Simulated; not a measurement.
# H on a two-dimensional sheet of ZrS₂ of the 1T type: a line through a two-coordinate scan, part 2 of 2

Aim: follow the energy of H on a two-dimensional sheet of ZrS₂ of the 1T type (3 atoms of substrate and one adsorbate in a 1 × 1 cell) along one coordinate, height of H4 above the plane of S2, with the other held at position of H4 along the long diagonal of the hexagonal surface cell, from above S2 = 3.51 Å.

DFT PBE+D3(BJ), scalar-relativistic, plane waves, PAW. Earlier steps stand in the parts before.

## Step 7: The run at (3.51 Å, 2.41 Å)

File input.yaml:

```yaml
crystal:
  lattice:
    - [3.6492442636, 0.0, 0.0]
    - [-1.8246221318, 3.1603382369, 0.0]
    - [0.0, 0.0, 19.9173085211]
  atoms:
    - { symbol: Zr, position: [0.0, 0.0, 0.2740658586] }
    - { symbol: S, position: [0.3333333333, 0.6666666667, 0.3473013692] }
    - { symbol: S, position: [0.6666666667, 0.3333333333, 0.2008303479] }
    - { symbol: H, position: [0.8888888889, 0.1111111111, 0.4683016539], spin: 1.0 }
basis:
  ecutwfc: 420
kpoints:
  mp_grid: { grid: [9, 9, 1] }
hamiltonian:
  xc: pbe
  pseudopotentials: { kind: paw, paw: { folder: soft_1 } }
  dispersion: d3bj
scf:
  occupations: { method: gaussian, width: 0.05 }
output:
  forces: true
  eigenvalues: true
  populations: true
magnetization:
  spin_polarized: true
efield:
  axis: 3
  dipole_correction: true
  ramp_width: 0.04
```

Run with:

```bash
dft run input.yaml --threads 1 --pin off --max-ram 3072MiB --backend cpu --events-out ev --progress --plain --runs-dir out
```

What it wrote:

```text
Warning: RAYON_NUM_THREADS=1 ignored (pool sized by the plan → 1); use --threads N
Engine: dft, x86_64-unknown-linux-gnu
Pseudopotentials: kind: paw
Pseudopotential: Zr, paw, valence charge 12, recommended cutoff 420 eV (normal), <dir>
Pseudopotential: S, paw, valence charge 6, recommended cutoff 420 eV (normal), <dir>
Pseudopotential: H, paw, valence charge 1, recommended cutoff 420 eV (normal), <dir>
Functional definition: PBE
  parameter kappa = 0.804
  parameter beta = 0.06672455060314922
  exchange = pbe_x(kappa = kappa, mu = beta*pi^2/3)
  correlation = pbe_c(beta = beta)
Crystal: 4 atoms, lattice volume = 229.703 Å³
Basis set: ecut = 420 eV, 4399 PW (Γ), exchange–correlation on 50×50×270 points (8 copies of the dense FFT grid, shifted against one another)
Bands: 17, of which v1, the nominal top of the filled ones, is band 13 counted from 1 (12 counted from 0)
Symmetry: 2 space group operations
k-points: 25 of 81 (time reversal used)
Non-local potential: Zr, projectors of the file, l = 0: 3, l = 1: 2, l = 2: 2, l = 3: 1
Non-local potential: S, projectors of the file, l = 0: 2, l = 1: 2, l = 2: 1
Non-local potential: H, projectors of the file, l = 0: 2, l = 1: 1
PAW form: soft (Blöchl's): semilocal exchange-correlation on the pseudo side does not see the compensation charge
PAW one-centre angular grid: Zr, 590 points (default); XC on 64 Gauss nodes
PAW one-centre angular grid: S, 110 points (default); XC on 64 Gauss nodes
PAW one-centre angular grid: H, 110 points (default); XC on 64 Gauss nodes
Starting moments: Σ|m| = 1 μB on 1 of 4 sites
Initial wavefunctions: pseudopotential atomic-orbital guess
Functional: x = pbe(κ = 0.804, μ = 0.2195149727645171), c = pbe(β = 0.06672455060314922)
SCF iter   1: F=—  HF=-6007.867434 eV  |F-HF|=—  |Δ(HF+E_count)|=         —  Δρ=1.42e-2 (↑1.42e-2 ↓1.38e-2)  dr2=2.81e0  dr2_m=7.46e-3  M=1.000 μB ∫|m|=1.004 μB  β_m=1.00  ethr=3.10e-3  p=-0.000 e·Å  D=-4.25e-7 V/Å  ΔV_dip=0.00 eV  dr2_dipole=1.19e-4  V_vac-E_F(+/−)=6.87/6.87 eV  ⟨swp⟩=10.5  Hψ=6447  notcnv=0
efield: sawtooth ramp at fractional position 0.8146 (placed from the atoms, in the widest stretch of the axis that holds none; the zero of the levels goes with the place), width 0.0400; the density the first Hamiltonian is built on has a dipole p = -0.000 e·Å; the dipole correction subtracts the counter field D = -4.25e-7 V/Å, which shifts the + side's vacuum level by +0.00 eV against the − side's; the planar-averaged density in the ramp window peaks in size at 8.2e-7 e/Å³
preconditioner: auto → none  [insulator: Δε(μ)=1.399 eV  Ē_g=8.364 eV  σ=0.050 eV  W_gap=1.00  n_scr=10 (ndim 8)  ℏωp=10.1 eV  f_vac=0.588  D(μ)=0.00/eV (n_scr^D=0)  ε∞_Penn≈2.5]
SCF iter   2: F=—  HF=-6007.126821 eV  |F-HF|=—  |Δ(HF+E_count)|=   7.41e-1  Δρ=6.53e-3 (↑6.53e-3 ↓6.22e-3)  dr2=4.24e-1  dr2_m=2.16e-3  M=1.000 μB ∫|m|=1.007 μB  β_m=1.00  ethr=3.10e-3  p=0.005 e·Å  D=4.11e-3 V/Å  ΔV_dip=-0.08 eV  dr2_dipole=7.59e-5  V_vac-E_F(+/−)=6.54/6.62 eV  ⟨swp⟩=3.6  Hψ=2165  notcnv=0  defer=25  κ⁻¹=1.0e0(r=1)
SCF iter   3: F=—  HF=-6007.058152 eV  |F-HF|=—  |Δ(HF+E_count)|=   6.87e-2  Δρ=4.02e-3 (↑4.02e-3 ↓3.74e-3)  dr2=9.83e-2  dr2_m=9.93e-4  M=1.000 μB ∫|m|=1.010 μB  β_m=1.00  ethr=1.70e-3  p=0.000 e·Å  D=2.16e-4 V/Å  ΔV_dip=-0.00 eV  dr2_dipole=6.54e-5  V_vac-E_F(+/−)=5.95/5.96 eV  ⟨swp⟩=2.5  Hψ=1383  notcnv=0  defer=25  κ⁻¹=1.7e-1(r=2)
SCF iter   4: F=—  HF=-6007.057411 eV  |F-HF|=—  |Δ(HF+E_count)|=   7.41e-4  Δρ=2.57e-3 (↑2.57e-3 ↓2.43e-3)  dr2=3.07e-2  dr2_m=3.45e-4  M=1.000 μB ∫|m|=1.010 μB  β_m=1.00  ethr=3.93e-4  p=0.004 e·Å  D=2.82e-3 V/Å  ΔV_dip=-0.06 eV  dr2_dipole=6.91e-4  V_vac-E_F(+/−)=5.89/5.95 eV  ⟨swp⟩=2.1  Hψ=1327  notcnv=0  defer=25  κ⁻¹=7.2e-3(r=3)
SCF iter   5: F=—  HF=-6007.063165 eV  |F-HF|=—  |Δ(HF+E_count)|=   5.75e-3  Δρ=1.04e-3 (↑1.04e-3 ↓1.02e-3)  dr2=3.11e-2  dr2_m=1.89e-5  M=1.000 μB ∫|m|=1.010 μB  β_m=1.00  ethr=1.23e-4  p=-0.019 e·Å  D=-1.51e-2 V/Å  ΔV_dip=0.30 eV  dr2_dipole=7.69e-3  V_vac-E_F(+/−)=6.06/5.76 eV  ⟨swp⟩=2.9  Hψ=1348  notcnv=0  defer=25  κ⁻¹=6.7e-3(r=4)
SCF iter   6: F=—  HF=-6007.060729 eV  |F-HF|=—  |Δ(HF+E_count)|=   2.44e-3  Δρ=2.02e-4 (↑2.02e-4 ↓1.83e-4)  dr2=4.41e-4  dr2_m=9.62e-7  M=1.000 μB ∫|m|=1.010 μB  β_m=1.20  ethr=1.23e-4  p=-0.005 e·Å  D=-4.27e-3 V/Å  ΔV_dip=0.09 eV  dr2_dipole=8.81e-6  V_vac-E_F(+/−)=5.93/5.85 eV  ⟨swp⟩=2.5  Hψ=1290  notcnv=0  defer=25
Mixer restart at iter 6: flushing history
spin-set hold released at iteration 6 (site moments contracting): the magnetisation degrees of freedom join the quasi-Newton model from the next iteration; the mixer history was flushed
SCF iter   7: F=—  HF=-6007.060905 eV  |F-HF|=—  |Δ(HF+E_count)|=   1.76e-4  Δρ=1.19e-4 (↑1.16e-4 ↓1.19e-4)  dr2=1.30e-4  dr2_m=1.49e-7  M=1.000 μB ∫|m|=1.009 μB  β_m=1.20  ethr=1.76e-6  p=-0.004 e·Å  D=-3.16e-3 V/Å  ΔV_dip=0.06 eV  dr2_dipole=6.59e-6  V_vac-E_F(+/−)=5.92/5.86 eV  ⟨swp⟩=2.4  Hψ=1543  notcnv=0  defer=25  κ⁻¹=1.0e0(r=1)
density mixer auto → broyden: gapped, with few screened modes (density of states about μ 0.17 of a free-electron gas's, 10 screened modes)
SCF iter   8: F=—  HF=-6007.061038 eV  |F-HF|=—  |Δ(HF+E_count)|=   1.33e-4  Δρ=8.78e-5 (↑8.65e-5 ↓8.78e-5)  dr2=7.47e-5  dr2_m=4.62e-8  M=1.000 μB ∫|m|=1.009 μB  β_m=1.20  ethr=5.20e-7  p=-0.005 e·Å  D=-3.92e-3 V/Å  ΔV_dip=0.08 eV  dr2_dipole=1.37e-5  V_vac-E_F(+/−)=5.93/5.85 eV  ⟨swp⟩=2.0  Hψ=1135  notcnv=0  defer=25  κ⁻¹=1.7e-1(r=2)
SCF iter   9: F=—  HF=-6007.061204 eV  |F-HF|=—  |Δ(HF+E_count)|=   1.66e-4  Δρ=6.56e-5 (↑6.47e-5 ↓6.56e-5)  dr2=2.87e-5  dr2_m=4.18e-8  M=1.000 μB ∫|m|=1.009 μB  β_m=1.20  ethr=2.99e-7  p=-0.004 e·Å  D=-3.11e-3 V/Å  ΔV_dip=0.06 eV  dr2_dipole=1.92e-6  V_vac-E_F(+/−)=5.92/5.85 eV  ⟨swp⟩=2.0  Hψ=1035  notcnv=0  defer=25  κ⁻¹=2.7e-2(r=3)
SCF iter  10: F=—  HF=-6007.061398 eV  |F-HF|=—  |Δ(HF+E_count)|=   1.95e-4  Δρ=2.93e-5 (↑2.93e-5 ↓2.92e-5)  dr2=3.60e-6  dr2_m=3.66e-9  M=1.000 μB ∫|m|=1.010 μB  β_m=1.20  ethr=1.15e-7  p=-0.004 e·Å  D=-3.20e-3 V/Å  ΔV_dip=0.06 eV  dr2_dipole=7.87e-8  V_vac-E_F(+/−)=5.91/5.85 eV  ⟨swp⟩=2.3  Hψ=1270  notcnv=0  defer=25  κ⁻¹=3.2e-3(r=4)
SCF iter  11: F=—  HF=-6007.061464 eV  |F-HF|=—  |Δ(HF+E_count)|=   6.59e-5  Δρ=8.65e-6 (↑8.16e-6 ↓8.65e-6)  dr2=3.50e-7  dr2_m=1.09e-9  M=1.000 μB ∫|m|=1.010 μB  β_m=1.20  ethr=1.44e-8  p=-0.004 e·Å  D=-3.08e-3 V/Å  ΔV_dip=0.06 eV  dr2_dipole=9.12e-9  V_vac-E_F(+/−)=5.91/5.85 eV  ⟨swp⟩=2.0  Hψ=1319  notcnv=0  defer=25  κ⁻¹=5.0e-4(r=5)
iter 12 met the thresholds in force, and the SCF goes on: an eigenvalue changes by 5.18 meV, over its tolerance of 0.50 meV (output.eigenvalues, Limitations)
SCF iter  12: F=-6007.061472 eV  HF=-6007.061471 eV  |F-HF|=9.11e-7  |Δ(HF+E_count)|=   6.63e-6  Δρ=3.88e-6 (↑3.58e-6 ↓3.88e-6)  dr2=8.26e-8  dr2_m=2.22e-10  M=1.000 μB ∫|m|=1.010 μB  β_m=1.20  ethr=4.00e-10  p=-0.004 e·Å  D=-3.08e-3 V/Å  ΔV_dip=0.06 eV  dr2_dipole=5.19e-10  V_vac-E_F(+/−)=5.91/5.85 eV  ⟨swp⟩=10.9  Hψ=4502  notcnv=0  κ⁻¹=4.1e-5(r=6)
iter 13 met the thresholds in force, and the SCF goes on: an eigenvalue changes by 0.16 meV, over its tolerance of 0.06 meV (output.eigenvalues, Limitations)
SCF iter  13: F=-6007.061472 eV  HF=-6007.061472 eV  |F-HF|=4.49e-9  |Δ(HF+E_count)|=   1.05e-6  Δρ=4.69e-7 (↑4.18e-7 ↓4.69e-7)  dr2=2.50e-9  dr2_m=6.57e-11  M=1.000 μB ∫|m|=1.010 μB  β_m=1.00  ethr=3.31e-10  p=-0.004 e·Å  D=-3.11e-3 V/Å  ΔV_dip=0.06 eV  dr2_dipole=4.66e-10  V_vac-E_F(+/−)=5.91/5.85 eV  ⟨swp⟩=4.8  Hψ=3711  notcnv=0
Mixer restart at iter 13: flushing history
SCF iter  14: F=-6007.061472 eV  HF=-6007.061472 eV  |F-HF|=2.93e-8  |Δ(HF+E_count)|=   1.15e-8  Δρ=5.73e-7 (↑5.73e-7 ↓4.84e-7)  dr2=2.30e-8  dr2_m=4.66e-11  M=1.000 μB ∫|m|=1.010 μB  ethr=1.00e-11  p=-0.004 e·Å  D=-3.14e-3 V/Å  ΔV_dip=0.06 eV  dr2_dipole=7.55e-9  V_vac-E_F(+/−)=5.91/5.85 eV  ⟨swp⟩=1.5  Hψ=3158  notcnv=0
SCF 1 converged in 14 iterations: F = -6007.061472 eV  dr2 = 2.30e-8
this state was not tested for a lower state beside it, because the mixer in use, unlike msr1, does not test its closes by its own steps (another_mixer; see scf.mixing.algorithm and scf.lower_state_search)
SCF converged after 14 iterations
an eigenvalue changed by more than its tolerance at an iteration that met the thresholds in force, so the SCF went on 2 times, its first undamped step at iteration 13: the last check found none over its tolerance
Magnetization: 1.0000 μB (13.0000 up, 12.0000 down)
Absolute magnetization: 1.0096 μB (∫|ρ↑−ρ↓|, with the PAW one-centre terms)
Spin contamination: 0.0009 ħ² per cell (⟨S²⟩ above its minimum at these occupations)
Per-site moments (μB) at R_I (Å): [(0.010183920247078303, 1.0570522218948593), (0.012818571865065584, 1.0570522218948593), (0.004536396997736025, 1.0570522223625236), (0.8622914055538113, 1.2552918799545936)]
Free energy (F): -6007.061472 eV
Harris-Foulkes:  -6007.061472 eV  (|F-HF|=2.93e-8)
Internal energy: -6007.061472 eV  (E = F + TS)
E sigma→0 (E₀):  -6007.061472 eV
Fermi energy:    -1.804651 eV
Dipole field:    D = -0.003027 V/Å  (p = -0.003843 e·Å, saw-weighted, corrected)
Work function:   Φ+ = 5.9127 eV   Φ− = 5.8524 eV
Levels:          The Fermi level and band energies are counted from a zero that moves with the ramp; work functions are not
--- Per-component energies (eV) ---
  E_band       = -391.714167
  E_kinetic    = 538.668454
  E_local      = -10613.460151  (includes V_loc(G=0)·N_el)
  E_nonlocal   = 142.143180
  E_hartree    = 5006.835942
  E_xc         = -341.130934
  E_vxc        = -359.118197  (∫ρ·V_xc dr)
  E_paw        = -4180.861717  (= ΣΔE_a)
  E_vpaw       = -113.532824  (= ΣTr[D̂ρ^β])
  E_aug_tail   = -0.000770  (compensation charges beyond the density's cutoff)
  E_efield     = 0.000006  (sawtooth field / dipole correction)
  E_vefield    = -0.079470  (∫n·V_field dr)
  E_ewald      = 3441.549106
  E_disp       = -0.804588  (pairwise vdW)
  E_smearing   = -0.000000  (= −TS)
  E_closure    = -0.000000  (closes the sum)
  Σ components = -6007.061472   (vs F -6007.061472, Δ=0.00e0)
--- Forces (eV/Å), atoms counted from 1 ---
  atom   1  Zr     0.00589108    -0.00340122    -0.01629479
  atom   2  S     -0.00173443     0.00100138     0.01212297
  atom   3  S     -0.00172051     0.00099334     0.00935738
  atom   4  H     -0.00243573     0.00140627    -0.00524169
  max |Σ_I F_I| component: 5.61e-5 eV/Å
--- Band table (eV; the first three rows and the last of 50) ---
  k-point 0 ↑: bands = ["-51.2167", "-29.2822", "-29.1249", "-29.1249", "-14.8178", "-13.6649", "-6.2589", "-4.9854", "-4.9833", "-4.2916", "-2.7645", "-2.3737", "-2.3696", "-0.6821", "-0.6819", "0.2706", "2.8480"]
  k-point 1 ↑: bands = ["-51.2143", "-29.2750", "-29.1579", "-29.1319", "-14.6912", "-13.6822", "-6.1007", "-5.2829", "-4.9104", "-4.0589", "-3.1333", "-2.7021", "-2.6251", "-0.6078", "-0.2782", "0.4525", "2.3705"]
  k-point 2 ↑: bands = ["-51.2083", "-29.2582", "-29.2390", "-29.1497", "-14.3636", "-13.7182", "-5.7869", "-5.5075", "-4.7673", "-4.4927", "-3.6300", "-3.1418", "-2.6656", "-0.7909", "0.3622", "0.8189", "2.2307"]
  k-point 24 ↓: bands = ["-51.1887", "-29.3814", "-29.2124", "-29.1724", "-13.9631", "-13.4618", "-6.5493", "-5.2211", "-4.7629", "-4.6159", "-3.5518", "-3.2984", "-1.2345", "1.0552", "1.3550", "2.5985", "3.2114"]
--- Löwdin populations: 4 sites ---
  site symbol       q [e]    m [muB]
     0     Zr     11.2170     0.0177
     1      S      6.3208    -0.0011
     2      S      6.3229     0.0065
     3      H      1.0027     0.9722
  spilling = 0.005460 (of n_electrons = 25.000000)
```

Wall time 25 s (1 thread of Intel Xeon Platinum 8488C (Sapphire Rapids), shared host); peak memory 0.54 GiB.

This gives gap on the mesh 1.12 eV; ionisation potential 6.47 eV (top face), 6.41 eV (bottom face); electron affinity 5.35 eV (top face), 5.29 eV (bottom face).

## Step 8: Point (3.51 Å, 3.11 Å)

input.yaml: that of step 7 with these lines changed.

```diff
@@ -9,3 +9,3 @@
     - { symbol: S, position: [0.6666666667, 0.3333333333, 0.2008303479] }
-    - { symbol: H, position: [0.8888888889, 0.1111111111, 0.4683016539], spin: 1.0 }
+    - { symbol: H, position: [0.8888888889, 0.1111111111, 0.5034469648], spin: 1.0 }
 basis:
```

Run with:

```bash
dft run input.yaml --threads 1 --pin off --max-ram 3072MiB --backend cpu --events-out ev --progress --plain --runs-dir out
```

What it wrote (excerpt; [...] marks lines left out):

```text
[...]
this state was not tested for a lower state beside it, because the mixer in use, unlike msr1, does not test its closes by its own steps (another_mixer; see scf.mixing.algorithm and scf.lower_state_search)
SCF converged after 14 iterations
an eigenvalue changed by more than its tolerance at an iteration that met the thresholds in force, so the SCF went on 2 times, its first undamped step at iteration 13: the last check found none over its tolerance
Magnetization: 1.0000 μB (13.0000 up, 12.0000 down)
Absolute magnetization: 1.0046 μB (∫|ρ↑−ρ↓|, with the PAW one-centre terms)
Spin contamination: 0.0002 ħ² per cell (⟨S²⟩ above its minimum at these occupations)
[...]
Work function:   Φ+ = 5.8414 eV   Φ− = 5.8426 eV
Levels:          The Fermi level and band energies are counted from a zero that moves with the ramp; work functions are not
[...]
--- Forces (eV/Å), atoms counted from 1 ---
  atom   1  Zr    -0.00014126     0.00008156     0.00505169
  atom   2  S      0.00018979    -0.00010957     0.01661222
  atom   3  S      0.00010935    -0.00006313     0.00476149
  atom   4  H     -0.00015813     0.00009130    -0.02643168
[...]
--- Band table (eV; the first three rows and the last of 50) ---
  k-point 0 ↑: bands = ["-51.1910", "-29.2552", "-29.0982", "-29.0982", "-14.7787", "-13.6238", "-6.1297", "-4.9501", "-4.9499", "-4.1748", "-3.0841", "-2.3354", "-2.3349", "-0.6520", "-0.6519", "0.2641", "2.8879"]
[...]
--- Löwdin populations: 4 sites ---
  site symbol       q [e]    m [muB]
     0     Zr     11.2152     0.0038
     1      S      6.3250    -0.0014
     2      S      6.3244     0.0019
     3      H      0.9987     0.9931
  spilling = 0.005470 (of n_electrons = 25.000000)
```

Run time: 30 s. Hardware: 1 thread of Intel Xeon Platinum 8488C (Sapphire Rapids), shared host; peak memory 0.53 GiB.

Read from this run: gap on the mesh 1.13 eV; ionisation potential 6.40 eV; electron affinity 5.28 eV.

## Step 9: The line in numbers

The summary covers parts 1 to 2.

```
height of H4 above the plane of S2 (Å)  step  energy (eV)  slope (eV per Å)  band gap on the k-mesh (eV)  magnetic moment (μB per cell)  dipole moment (e·Å)
                                  0.15     3         0.00             −1.47                         0.00                           0.00                0.048
                                  0.61     4         0.13              1.30                         0.00                           0.00                0.074
                                  1.06     –         0.69              0.71                         0.00                           0.80                0.041
                                  1.51     5         0.82              0.00                         0.27                           1.00               −0.010
                                  1.91     6         0.80             −0.05                         0.86                           1.00               −0.011
                                  2.41     7         0.79              0.01                         1.12                           1.00               −0.004
                                  3.11     8         0.80              0.03                         1.13                           1.00                0.000
```

Energies count from the lowest point of the line. Rows without a step come from runs not printed here or follow by symmetry. Slopes come from the forces (and the stress, where the cell changes), not from differences of energies.

In words: Of the points computed the energy is lowest at 0.15 Å. The highest point computed, at 1.51 Å, lies 0.82 eV above the lowest. This is one cut through a surface in two coordinates; the map's lowest point lies off it. The host is rigid and the atom is kept to this plane, so wells and barriers of the map are not those of diffusion. The gap on the mesh closes on part of the grid.
